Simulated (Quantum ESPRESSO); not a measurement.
# HfGe (P-6m2) in Quantum ESPRESSO: single point with PBE

Aim: the single point of HfGe with PBE.

Program: Quantum ESPRESSO 7.5. These are calculated values, not measurements. Logs are shortened: lines on timing, memory, paths and dates and some standing lists are left out, and cuts for length are marked.

### Step 1. Starting point

It takes space group P-6m2 (No. 187, hexagonal). Conventional cell: a = 3.934 Å, b = 3.934 Å, c = 3.510 Å, α = 90.00°, β = 90.00°, γ = 120.00°. Hf (site symmetry -6m2) is surrounded by 3 Ge at 2.27 Å. Ge (site symmetry -6m2) has 3 Hf at 2.27 Å as nearest neighbours.

The cell was built by a generator and needn't be a form met in nature.

### Step 2. Single point, PBE

Contents of pw.in:

```
&CONTROL
  calculation = 'scf'
  prefix = 'pwscf'
  outdir = './tmp'
  pseudo_dir = './pseudo'
  tprnfor = .true.
  tstress = .true.
  disk_io = 'nowf'
/
&SYSTEM
  ibrav = 0
  nat = 2
  ntyp = 2
  ecutwfc = 132
  nbnd = 33
  occupations = 'smearing'
  smearing = 'fd'
  degauss = 0.00367493
/
&ELECTRONS
  conv_thr = 4d-10
  electron_maxstep = 120
  mixing_beta = 0.5
/
ATOMIC_SPECIES
Hf   178.4900 Hf.upf
Ge    72.6300 Ge.upf
CELL_PARAMETERS angstrom
   3.9335093900    0.0000000000    0.0000000000
  -1.9667546900    3.4065190500    0.0000000000
   0.0000000000    0.0000000000    3.5096193900
ATOMIC_POSITIONS crystal
Hf     0.0000000000    0.0000000000    0.5000000000
Ge     0.3333333300    0.6666666700    0.5000000000
K_POINTS automatic
2 2 2 0 0 0
```

Potentials or basis: PseudoDojo 0.4 SR PBE stringent.

Launch:

```console
> OMP_NUM_THREADS=1 pw.x -in pw.in > pw.out
```

pw.out:

```text
This program is part of the open-source Quantum ESPRESSO suite
     for quantum simulation of materials; please cite
[... 9 lines left out ...]
     --------------------
     sticks:   dense  smooth     PW     G-vecs:    dense   smooth      PW
     Sum        2017    2017    559                64981    64981    9655

     Using Slab Decomposition

     bravais-lattice index     =            0
     lattice parameter (alat)  =       7.4333  a.u.
     unit-cell volume          =     317.3567 (a.u.)^3
     number of atoms/cell      =            2
     number of atomic types    =            2
     number of electrons       =        48.00
     number of Kohn-Sham states=           33
     kinetic-energy cutoff     =     132.0000  Ry
     charge density cutoff     =     528.0000  Ry
     scf convergence threshold =      4.0E-10
     mixing beta               =       0.5000
     number of iterations used =            8  plain     mixing
     Exchange-correlation= PBE
                           (   1   4   3   4   0   0   0)

     celldm(1)=   7.433255  celldm(2)=   0.000000  celldm(3)=   0.000000
     celldm(4)=   0.000000  celldm(5)=   0.000000  celldm(6)=   0.000000

     crystal axes: (cart. coord. in units of alat)
               a(1) = (   1.000000   0.000000   0.000000 )
               a(2) = (  -0.500000   0.866025   0.000000 )
               a(3) = (   0.000000   0.000000   0.892236 )

     reciprocal axes: (cart. coord. in units 2 pi/alat)
               b(1) = (  1.000000  0.577350 -0.000000 )
               b(2) = (  0.000000  1.154701  0.000000 )
               b(3) = (  0.000000 -0.000000  1.120779 )

     PseudoPot. # 1 for Hf read from file:
     Hf.upf
     Pseudo is Norm-conserving + core correction, Zval = 26.0
     Generated using ONCVPSP code by D. R. Hamann
     Using radial grid of 1656 points,  8 beta functions with:
                l(1) =   0
                l(2) =   0
                l(3) =   1
                l(4) =   1
                l(5) =   2
                l(6) =   2
                l(7) =   3
                l(8) =   3

     PseudoPot. # 2 for Ge read from file:
     Ge.upf
     Pseudo is Norm-conserving + core correction, Zval = 22.0
     Generated using ONCVPSP code by D. R. Hamann
     Using radial grid of 1560 points,  6 beta functions with:
                l(1) =   0
                l(2) =   0
                l(3) =   1
                l(4) =   1
                l(5) =   2
                l(6) =   2

     atomic species   valence    mass     pseudopotential
     Hf               26.00   178.49000     Hf( 1.00)
     Ge               22.00    72.63000     Ge( 1.00)

     12 Sym. Ops. (no inversion) found

   Cartesian axes

     site n.     atom                  positions (alat units)
         1        Hf     tau(   1) = (   0.0000000   0.0000000   0.4461181  )
         2        Ge     tau(   2) = (  -0.0000000   0.5773503   0.4461181  )

     number of k points=     4  Fermi-Dirac smearing, width (Ry)=  0.0037
                       cart. coord. in units 2pi/alat
        k(    1) = (   0.0000000   0.0000000   0.0000000), wk =   0.2500000
        k(    2) = (   0.0000000   0.0000000  -0.5603897), wk =   0.2500000
        k(    3) = (   0.0000000  -0.5773503   0.0000000), wk =   0.7500000
        k(    4) = (   0.0000000  -0.5773503  -0.5603897), wk =   0.7500000

     Dense  grid:    64981 G-vectors     FFT dimensions: (  60,  60,  50)

     Initial potential from superposition of free atoms

     starting charge      47.9973, renormalised to      48.0000
     Starting wfcs are   30 randomized atomic wfcs +    3 random wfcs

     Self-consistent Calculation

     iteration #  1     ecut=   132.00 Ry     beta= 0.50
     Davidson diagonalization with overlap
     ethr =  1.00E-02,  avg # of iterations =  4.0

     Threshold (ethr) on eigenvalues was too large:
     Diagonalizing with lowered threshold

     Davidson diagonalization with overlap
     ethr =  2.38E-04,  avg # of iterations =  2.0

     total energy              =   -1127.15633373 Ry
     estimated scf accuracy    <       0.11738986 Ry

     iteration #  2     ecut=   132.00 Ry     beta= 0.50
     Davidson diagonalization with overlap
     ethr =  2.45E-04,  avg # of iterations =  2.0

     total energy              =   -1127.17401170 Ry
     estimated scf accuracy    <       0.00581470 Ry

     iteration #  3     ecut=   132.00 Ry     beta= 0.50
     Davidson diagonalization with overlap
     ethr =  1.21E-05,  avg # of iterations =  6.5

     total energy              =   -1127.17473481 Ry
     estimated scf accuracy    <       0.00090675 Ry

     iteration #  4     ecut=   132.00 Ry     beta= 0.50
     Davidson diagonalization with overlap
     ethr =  1.89E-06,  avg # of iterations =  2.0

     total energy              =   -1127.17480174 Ry
     estimated scf accuracy    <       0.00007060 Ry

     iteration #  5     ecut=   132.00 Ry     beta= 0.50
     Davidson diagonalization with overlap
     ethr =  1.47E-07,  avg # of iterations =  2.0

     total energy              =   -1127.17480874 Ry
     estimated scf accuracy    <       0.00000611 Ry

     iteration #  6     ecut=   132.00 Ry     beta= 0.50
     Davidson diagonalization with overlap
     ethr =  1.27E-08,  avg # of iterations =  2.0

     total energy              =   -1127.17480952 Ry
     estimated scf accuracy    <       0.00000045 Ry

     iteration #  7     ecut=   132.00 Ry     beta= 0.50
     Davidson diagonalization with overlap
     ethr =  9.36E-10,  avg # of iterations =  2.0

     total energy              =   -1127.17480958 Ry
     estimated scf accuracy    <       0.00000002 Ry

     iteration #  8     ecut=   132.00 Ry     beta= 0.50
     Davidson diagonalization with overlap
     ethr =  3.24E-11,  avg # of iterations =  2.0

     total energy              =   -1127.17480959 Ry
     estimated scf accuracy    <          4.4E-10 Ry

     iteration #  9     ecut=   132.00 Ry     beta= 0.50
     Davidson diagonalization with overlap
     ethr =  9.14E-13,  avg # of iterations =  3.2

     End of self-consistent calculation

          k = 0.0000 0.0000 0.0000 (  8119 PWs)   bands (ev):

  -149.6612 -96.8420 -96.8420 -96.8000 -48.3967 -17.3827 -17.3827 -16.9001
   -10.6163 -10.5965 -10.5965 -10.5831 -10.5831   1.7528   1.8600   1.8600
     1.8726   1.8726   1.8934   1.9006   3.2390  10.7113  10.7113  12.3282
    15.8239  16.6284  16.6284  18.3217  21.1843  21.1843  23.1189  25.8211
    25.8211

          k = 0.0000 0.0000-0.5604 (  8136 PWs)   bands (ev):

  -149.6612 -96.8420 -96.8420 -96.8001 -48.3920 -17.3698 -17.3698 -17.0475
   -10.6028 -10.6028 -10.5987 -10.5827 -10.5827   1.7958   1.8563   1.8563
     1.8746   1.8836   1.8836   1.9008   4.2450  10.2075  11.1095  11.1095
    14.9460  14.9460  18.5916  19.9706  20.9041  22.9486  22.9486  23.7059
    23.7059

          k = 0.0000-0.5774 0.0000 (  8134 PWs)   bands (ev):

  -149.6612 -96.8420 -96.8420 -96.8000 -48.3936 -17.4542 -17.3685 -16.8990
   -10.7412 -10.6690 -10.5977 -10.5817 -10.5627   1.8476   1.8545   1.8625
     1.8641   1.8730   1.8912   1.9026   4.9265   9.5255  12.8127  13.2414
    13.5849  14.8500  16.3023  16.7127  20.2268  21.3215  22.6837  25.3150
    25.8687

          k = 0.0000-0.5774-0.5604 (  8108 PWs)   bands (ev):

  -149.6612 -96.8420 -96.8420 -96.8001 -48.3890 -17.4383 -17.3550 -17.0434
   -10.7405 -10.6684 -10.6043 -10.5876 -10.5424   1.8489   1.8562   1.8598
     1.8719   1.8764   1.8845   1.8948   5.8745  10.0703  10.8159  13.8029
    14.2837  14.7719  15.3041  17.6024  18.9545  19.5006  22.4361  25.9047
    26.1826

     the Fermi energy is    13.6939 ev

!    total energy              =   -1127.17480959 Ry
     estimated scf accuracy    <          2.1E-11 Ry
     smearing contrib. (-TS)   =      -0.00181451 Ry
     internal energy E=F+TS    =   -1127.17299508 Ry

     The total energy is F=E-TS. E is the sum of the following terms:
     one-electron contribution =    -911.75064403 Ry
     hartree contribution      =     480.51110345 Ry
     xc contribution           =    -136.96336827 Ry
     ewald contribution        =    -558.97008623 Ry

     convergence has been achieved in   9 iterations

     Forces acting on atoms (cartesian axes, Ry/au):

     atom    1 type  1   force =     0.00000000    0.00000000    0.00000000
     atom    2 type  2   force =     0.00000000    0.00000000    0.00000000

     Total force =     0.000000     Total SCF correction =     0.000000

     Computing stress (Cartesian axis) and pressure

          total   stress  (Ry/bohr**3)                   (kbar)     P=      392.05
   0.00412067  -0.00000000   0.00000000          606.17       -0.00        0.00
  -0.00000000   0.00412067   0.00000000           -0.00      606.17        0.00
   0.00000000   0.00000000  -0.00024602            0.00        0.00      -36.19

=------------------------------------------------------------------------------=
   JOB DONE.
=------------------------------------------------------------------------------=
```

Wall time 23 s (1 thread of Intel Xeon Platinum 8259CL at 2.50GHz (Skylake/Cascade Lake), shared host); peak memory 0.16 GiB.

What came out:

- Free energy: -15335.9946 eV
- Pressure: 39.2 GPa
- Band gap on the k mesh: none (metal or under the smearing width)

Levels at points of the mesh, in eV from the Fermi level:
| k point | band 20 | band 21 | band 22 | band 23 | band 24 | band 25 | band 26 | band 27 | band 28 | band 29 |
| --- | --- | --- | --- | --- | --- | --- | --- | --- | --- | --- |
| (0.00, 0.00, 0.00) | -11.79 | -10.45 | -2.98 | -2.98 | -1.37 | 2.13 | 2.93 | 2.93 | 4.63 | 7.49 |
| (0.00, 0.00, -0.50) | -11.79 | -9.45 | -3.49 | -2.58 | -2.58 | 1.25 | 1.25 | 4.90 | 6.28 | 7.21 |
| (0.00, -0.50, 0.00) | -11.79 | -8.77 | -4.17 | -0.88 | -0.45 | -0.11 | 1.16 | 2.61 | 3.02 | 6.53 |
| (0.00, -0.50, -0.50) | -11.80 | -7.82 | -3.62 | -2.88 | 0.11 | 0.59 | 1.08 | 1.61 | 3.91 | 5.26 |

Caveat: the k mesh is coarse (spacing up to 0.92 Å⁻¹), so the values aren't converged; the pressure on the cell as given is tens of GPa.
